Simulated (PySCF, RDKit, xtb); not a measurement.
# Solving Si3H2O, step by step, part 4 of 4

Given the formula Si3H2O and nothing else, which arrangement of the atoms is the most stable in the gas at 400 K, and what are its properties?

xtb, the unnamed code and PySCF; isolated molecules.

## 20. Stability of the closed-shell solution (PBE0/def2-SVP)

The input, calc.py:

```python
from pyscf import gto, dft

mol = gto.Mole()
mol.atom = '''
O       -0.625310       0.030973      -0.462274
Si       1.086145       0.092785      -0.741173
Si       1.383811       0.762784       1.573668
Si      -0.589896       1.255047       0.705331
H        2.072482       2.035433       2.001650
H       -1.608575       2.311452       0.403532
'''
mol.basis = 'def2-svp'
mol.max_memory = 3720
mol.verbose = 3
mol.build()

calc0 = dft.RKS(mol)
calc0.xc = 'pbe0'
calc0 = calc0.density_fit(auxbasis='def2-universal-jkfit')
calc0.max_cycle = 100
calc0.grids.level = 3
calc0.kernel()
if not calc0.converged:
    calc0 = calc0.newton().run(calc0.mo_coeff, calc0.mo_occ)

energy = calc0.e_tot
print('E(%s) = %.9f' % ('PBE0', energy))
mo_i, mo_e, stable_i, stable_e = calc0.stability(internal=True, external=True, return_status=True)
print('stable: internal', stable_i, 'external', stable_e)
```

The run is started by

```bash
$ OMP_NUM_THREADS=2 python calc.py
```

The program printed:

```text
converged SCF energy = -944.09658237069
E(PBE0) = -944.096582371
<class 'pyscf.df.df_jk.DFRKS'> wavefunction is stable in the internal stability analysis
<class 'pyscf.df.df_jk.DFRKS'> wavefunction is stable in the real -> complex stability analysis
<class 'pyscf.df.df_jk.DFRKS'> wavefunction is stable in the RHF/RKS -> UHF/UKS stability analysis
stable: internal True external True
```

It took 33 s on 2 threads of Arm Neoverse V1, shared host; peak memory 0.46 GiB.

## 21. Summary of results

What follows sums up all 4 parts.

| quantity | value |
| --- | --- |
| lowest structure found | [O]1[Si][SiH][SiH]1 ‡, singlet |
| next finalist | [O]1[Si][SiH2][Si]1 ‡, singlet, 3.2 kcal/mol higher in G |
| share at equilibrium, among the finalists | 98.3 % |
| funnel | 56 starts, 37 minima at GFN2-xTB from these starts (42 with those found later), 13 screening runs, 2 rescued, 4 relaxed, 3 ranked |
| lowest excitation (TD-B3LYP/def2-SVPD) | 2.63 eV (f = 0.002) |
| strongest of the states computed, same level | 3.57 eV (f = 0.073) |
| lowest triplet excitation, same level, Tamm-Dancoff | 1.93 eV |

The lowest structure found is `[O]1[Si][SiH][SiH]1` ‡. The margin of 3.2 kcal/mol over the next finalist is beyond the usual error of the last level; it says nothing of structures that weren't ranked. With 19 minima in the window unscreened, the next finalist need not be the second lowest, and margin and share hold for the finalists alone. r2SCAN-D4/def2-SVP, PBE0-D3(BJ)/def2-SVP and MP2/def2-SVP already put its bonding pattern lowest among the structures in one piece; HF/def2-SVP favours the singlet [O]1[Si][SiH2][Si]1 ‡. A large T1 diagnostic among the finalists warns that one reference determinant may not suffice. It concerns: the winner; the finalist [O]1[Si][SiH2][Si]1 ‡ (singlet). 19 minima inside the window were never screened. The search is not exhaustive (a finite list of starts, one conformer a finalist), so a lower isomer can't be ruled out. Patterns outside the rules of the enumeration were met only by chance.

‡ marks the bonded skeleton alone, with all bonds drawn single: no Lewis structure was assigned that passes a check against the bond lengths.
